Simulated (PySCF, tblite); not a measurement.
# SiH2Cl2: metal-cation adducts, part 3 of 3

tblite 0.8.0 and PySCF 2.14.0. Atoms count from 0. Earlier steps stand in the parts before.

## 23. Single point (SiH₂Cl₂): wB97X-D3(BJ)/def2-TZVPD

Geometry: PBE0-D3(BJ)/def2-SVP.

What the job is given:

```
{"job": {"kind": "sp", "xc": "wB97X", "basis": "def2-TZVPD", "d3": "d3bj", "grid": 2}, "charge": 0, "multiplicity": 1}
Cl    -1.598386     1.160371    -0.048525
Si    -0.006890    -0.138544     0.015928
Cl     1.744642     0.902316    -0.245513
H      0.021912    -0.789928     1.348009
H     -0.144329    -1.117257    -1.090056
```

What it wrote:

```text
coarse grid: 6112 points
cycle   1  E = -1211.2311417091  dE =  1.010e-01  |g| = 3.864e-01  |ddm| = 1.632e+00
cycle   2  E = -1211.2543796288  dE = -2.324e-02  |g| = 3.152e-01  |ddm| = 5.637e-01
cycle   3  E = -1211.2772304185  dE = -2.285e-02  |g| = 2.064e-02  |ddm| = 2.454e-01
cycle   4  E = -1211.2773795018  dE = -1.491e-04  |g| = 5.826e-03  |ddm| = 3.164e-02
cycle   5  E = -1211.2773984505  dE = -1.895e-05  |g| = 1.240e-03  |ddm| = 1.393e-02
cycle   6  E = -1211.2773991344  dE = -6.840e-07  |g| = 3.779e-04  |ddm| = 1.862e-03
final grid: 46168 points
cycle   7  E = -1211.2715726898  dE = -1.983e-05  |g| = 6.176e-03  |ddm| = 2.397e-02
cycle   8  E = -1211.2715744191  dE = -1.729e-06  |g| = 3.059e-03  |ddm| = 4.844e-03
cycle   9  E = -1211.2715753544  dE = -9.353e-07  |g| = 2.969e-04  |ddm| = 2.338e-03
cycle  10  E = -1211.2715753744  dE = -1.997e-08  |g| = 5.655e-05  |ddm| = 2.362e-04
cycle  11  E = -1211.2715753753  dE = -8.713e-10  |g| = 1.289e-05  |ddm| = 8.002e-05
converged SCF energy = -1211.2715753753
```

Run time: 3.5 s. Hardware: 1 thread of Arm Neoverse V1, shared host.

## 24. Single point (AgCl₂H₂Si+): wB97X-D3(BJ)/def2-TZVPD

Geometry: PBE0-D3(BJ)/def2-SVP.

What the job is given:

```
{"job": {"kind": "sp", "xc": "wB97X", "basis": "def2-TZVPD", "d3": "d3bj", "grid": 2}, "charge": 1, "multiplicity": 1}
Cl    -2.307192     0.344131    -0.314710
Si    -0.299167    -0.237387    -0.048772
Cl     0.653159     1.600623     0.341976
H     -0.208960    -1.077293     1.159711
H      0.209561    -0.767080    -1.327329
Ag    -1.670101     2.907048     0.108551
```

What it wrote:

```text
coarse grid: 32200 points
cycle   1  E = -1355.2312921456  dE = -7.744e+00  |g| = 3.312e+00  |ddm| = 7.352e+00
cycle   2  E = -1315.7881206230  dE =  3.944e+01  |g| = 7.797e+00  |ddm| = 1.077e+01
cycle   3  E = -1356.1681164778  dE = -4.038e+01  |g| = 1.840e+00  |ddm| = 1.008e+01
cycle   4  E = -1357.8519063869  dE = -1.684e+00  |g| = 8.783e-01  |ddm| = 5.499e+00
cycle   5  E = -1358.0228832319  dE = -1.710e-01  |g| = 4.015e-01  |ddm| = 6.754e-01
cycle   6  E = -1358.0548980766  dE = -3.201e-02  |g| = 1.753e-01  |ddm| = 2.568e-01
cycle   7  E = -1358.0651234920  dE = -1.023e-02  |g| = 6.436e-02  |ddm| = 1.518e-01
cycle   8  E = -1358.0667158055  dE = -1.592e-03  |g| = 1.067e-02  |ddm| = 7.598e-02
cycle   9  E = -1358.0667782919  dE = -6.249e-05  |g| = 2.052e-03  |ddm| = 1.914e-02
cycle  10  E = -1358.0667798286  dE = -1.537e-06  |g| = 9.459e-04  |ddm| = 3.195e-03
final grid: 60608 points
cycle  11  E = -1358.0667876313  dE = -3.201e-07  |g| = 7.745e-04  |ddm| = 1.774e-03
cycle  12  E = -1358.0667876844  dE = -5.305e-08  |g| = 7.530e-04  |ddm| = 9.187e-04
cycle  13  E = -1358.0667877585  dE = -7.406e-08  |g| = 7.118e-05  |ddm| = 3.886e-04
cycle  14  E = -1358.0667877652  dE = -6.762e-09  |g| = 4.185e-05  |ddm| = 2.319e-04
converged SCF energy = -1358.0667877652
```

Run time: 11 s. Hardware: 1 thread of Arm Neoverse V1, shared host; peak memory 0.74 GiB.

## 25. Single point (Cl2CuH2Si+): wB97X-D3(BJ)/def2-TZVPD

Geometry: PBE0-D3(BJ)/def2-SVP.

What the job is given:

```
{"job": {"kind": "sp", "xc": "wB97X", "basis": "def2-TZVPD", "d3": "d3bj", "grid": 2}, "charge": 1, "multiplicity": 1}
Cl    -2.343085     0.551720    -0.021459
Si    -0.377417    -0.229061    -0.102991
Cl     0.791029     1.519493     0.122943
H     -0.161852    -1.086573     1.076298
H     -0.147507    -0.774020    -1.452725
Cu    -1.295015     2.672805     0.345524
```

What it wrote:

```text
coarse grid: 31432 points
cycle   1  E = -2851.1475812485  dE =  4.163e-01  |g| = 2.018e+00  |ddm| = 2.006e+00
cycle   2  E = -2850.6105928212  dE =  5.370e-01  |g| = 3.525e+00  |ddm| = 1.530e+00
cycle   3  E = -2851.5055782048  dE = -8.950e-01  |g| = 2.149e-01  |ddm| = 8.549e-01
cycle   4  E = -2851.5116947129  dE = -6.117e-03  |g| = 4.747e-02  |ddm| = 1.601e-01
cycle   5  E = -2851.5121938593  dE = -4.991e-04  |g| = 1.214e-02  |ddm| = 3.856e-02
cycle   6  E = -2851.5122413968  dE = -4.754e-05  |g| = 2.547e-03  |ddm| = 1.787e-02
cycle   7  E = -2851.5122472803  dE = -5.883e-06  |g| = 1.322e-03  |ddm| = 6.096e-03
final grid: 59200 points
cycle   8  E = -2851.5121789186  dE = -1.382e-06  |g| = 1.599e-03  |ddm| = 2.938e-03
cycle   9  E = -2851.5121789674  dE = -4.876e-08  |g| = 3.153e-03  |ddm| = 2.024e-03
cycle  10  E = -2851.5121797206  dE = -7.533e-07  |g| = 3.165e-04  |ddm| = 8.032e-04
cycle  11  E = -2851.5121799675  dE = -2.469e-07  |g| = 1.773e-04  |ddm| = 1.695e-03
cycle  12  E = -2851.5121800130  dE = -4.550e-08  |g| = 2.526e-05  |ddm| = 9.687e-04
cycle  13  E = -2851.5121800140  dE = -9.700e-10  |g| = 1.119e-05  |ddm| = 1.200e-04
converged SCF energy = -2851.5121800140
```

It took 12 s on 1 thread of Arm Neoverse V1, shared host; peak memory 0.77 GiB.

## 26. Single point (Cl₂H₂LiSi+): wB97X-D3(BJ)/def2-TZVPD

Geometry: PBE0-D3(BJ)/def2-SVP.

What the job is given:

```
{"job": {"kind": "sp", "xc": "wB97X", "basis": "def2-TZVPD", "d3": "d3bj", "grid": 2}, "charge": 1, "multiplicity": 1}
Cl    -2.288693     0.731433    -0.008896
Si    -0.430558    -0.263675     0.080391
Cl     0.864268     1.393067    -0.067806
H     -0.275594    -0.882981     1.409091
H     -0.279692    -1.105560    -1.121321
Li    -1.091718     2.770972    -0.319247
```

What it wrote:

```text
coarse grid: 7192 points
cycle   1  E = -1218.5558940224  dE =  4.010e-01  |g| = 4.035e-01  |ddm| = 1.761e+00
cycle   2  E = -1218.5899021508  dE = -3.401e-02  |g| = 3.054e-01  |ddm| = 6.000e-01
cycle   3  E = -1218.6116965261  dE = -2.179e-02  |g| = 2.805e-02  |ddm| = 2.448e-01
cycle   4  E = -1218.6119815172  dE = -2.850e-04  |g| = 7.947e-03  |ddm| = 4.547e-02
cycle   5  E = -1218.6120105547  dE = -2.904e-05  |g| = 1.867e-03  |ddm| = 1.545e-02
cycle   6  E = -1218.6120121676  dE = -1.613e-06  |g| = 4.313e-04  |ddm| = 3.552e-03
final grid: 57016 points
cycle   7  E = -1218.6092550575  dE = -5.265e-05  |g| = 6.332e-03  |ddm| = 3.853e-02
cycle   8  E = -1218.6092576514  dE = -2.594e-06  |g| = 2.913e-03  |ddm| = 4.885e-03
cycle   9  E = -1218.6092585544  dE = -9.030e-07  |g| = 3.570e-04  |ddm| = 2.222e-03
cycle  10  E = -1218.6092585875  dE = -3.309e-08  |g| = 1.328e-04  |ddm| = 3.611e-04
cycle  11  E = -1218.6092585925  dE = -4.989e-09  |g| = 2.100e-05  |ddm| = 1.380e-04
converged SCF energy = -1218.6092585925
```

Run time: 4.8 s. Hardware: 1 thread of Arm Neoverse V1, shared host; peak memory 0.63 GiB.

## 27. Metal-cation adducts: wB97X-D3(BJ)/def2-TZVPD

This step combines the energies above: geometries from PBE0-D3(BJ)/def2-SVP, zero-point and thermal terms from PBE0-D3(BJ)/def2-SVP.

What the job is given:

```
{"job": {"kind": "mc", "partners": ["Ag+", "Cu+", "Li+"], "geom": {"xc": "PBE0", "basis": "def2-SVP", "d3": "d3bj", "grid": 1}, "hess": 1, "level": {"xc": "wB97X", "basis": "def2-TZVPD", "d3": "d3bj"}}, "charge": 0, "multiplicity": 1}
Cl    -1.598386     1.160371    -0.048525
Si    -0.006890    -0.138544     0.015928
Cl     1.744642     0.902316    -0.245513
H      0.021912    -0.789928     1.348009
H     -0.144329    -1.117257    -1.090056
```

Output (the driver's rows laid out field by field):

```text
metal-cation adducts, wB97X-D3(BJ)/def2-TZVPD // PBE0-D3(BJ)/def2-SVP

row 1
  formula                 AgCl2H2Si
  charge                  1
  multiplicity            1
  smiles                  Cl[SiH2]Cl.[Ag+]
  kept                    yes
  pieces                  1
  point_group             C2v
  partner                 Ag+
  start_atom              0
  bound_to                0 Cl 2.675; 2 Cl 2.676
  nearest                 0 Cl 2.675
  parent_bonds_kept       yes
  electronic              144.87
  enthalpy                144.06
  free_energy             112.8

row 2
  formula                 Cl2CuH2Si
  charge                  1
  multiplicity            1
  smiles                  Cl[SiH2]Cl.[Cu+]
  kept                    yes
  pieces                  1
  point_group             Cs
  partner                 Cu+
  start_atom              0
  bound_to                0 Cl 2.394; 2 Cl 2.394
  nearest                 2 Cl 2.394
  parent_bonds_kept       yes
  electronic              192.98
  enthalpy                192.1
  free_energy             162.0
  partner_charge          0.774

row 3
  formula                 Cl2H2LiSi
  charge                  1
  multiplicity            1
  smiles                  Cl[SiH2]Cl.[Li+]
  kept                    yes
  pieces                  1
  point_group             Cs
  partner                 Li+
  start_atom              0
  bound_to                0 Cl 2.385; 2 Cl 2.406
  nearest                 0 Cl 2.385
  parent_bonds_kept       yes
  electronic              130.76
  enthalpy                129.19
  free_energy             100.13
  partner_charge          0.862
```

Run time: 32 s. Hardware: 1 thread of Arm Neoverse V1, shared host.

Some single points behind these values are not shown above.

Energy given off on binding (kJ/mol, gas phase, 298 K for the thermal columns):

| partner | nearest atom | electronic | enthalpy | free energy |
| --- | --- | --- | --- | --- |
| Ag+ | Cl0, 2.67 Å | 144.9 | 144.1 | 112.8 |
| Cu+ | Cl2, 2.39 Å | 193.0 | 192.1 | 162.0 |
| Li+ | Cl0, 2.38 Å | 130.8 | 129.2 | 100.1 |

## 28. What came out

This closing draws on all 3 parts.

| quantity | value |
| --- | --- |
| strongest single infrared mode (GFN2-xTB) | 693 cm⁻¹, 604 km/mol |
| zero-point energy (GFN2-xTB) | 11.9 kcal/mol |
| point group | C2v |
| rotational constants (main isotopes) | 13.82, 2.52, 2.19 GHz |
| binding enthalpy (−ΔH), Ag+ (wB97X-D3(BJ)/def2-TZVP) | 144.6 kJ/mol |
| binding enthalpy (−ΔH), Cu+ (wB97X-D3(BJ)/def2-TZVP) | 192.0 kJ/mol |
| binding enthalpy (−ΔH), Li+ (wB97X-D3(BJ)/def2-TZVP) | 127.0 kJ/mol |
| binding enthalpy (−ΔH), Ag+ (wB97X-D3(BJ)/def2-TZVPD) | 144.1 kJ/mol |
| binding enthalpy (−ΔH), Cu+ (wB97X-D3(BJ)/def2-TZVPD) | 192.1 kJ/mol |

**Reading.** No mode is imaginary among the 9: a minimum at this level. The strongest single mode, at 693 cm⁻¹, moves mainly H4 and H3. Unscaled tight-binding wavenumbers are off by several per cent, some by more. Its intensities can rank the bands wrongly. The optimisation took 7 steps and gained 0.064 eV; among the close pairs (by a distance rule), Cl0–Si1 changed most, from 2.010 to 2.055 Å (PBE0/def2-SVP). Steps that list no spin-orbit terms leave them out, which matters at and beside the heavy atoms. At wB97X-D3(BJ)/def2-TZVP the binding enthalpy (−ΔH) runs from 127.0 kJ/mol (Li+) to 192.0 kJ/mol (Cu+). At wB97X-D3(BJ)/def2-TZVPD the binding enthalpy (−ΔH) runs from 129.2 kJ/mol (Li+) to 192.1 kJ/mol (Cu+).
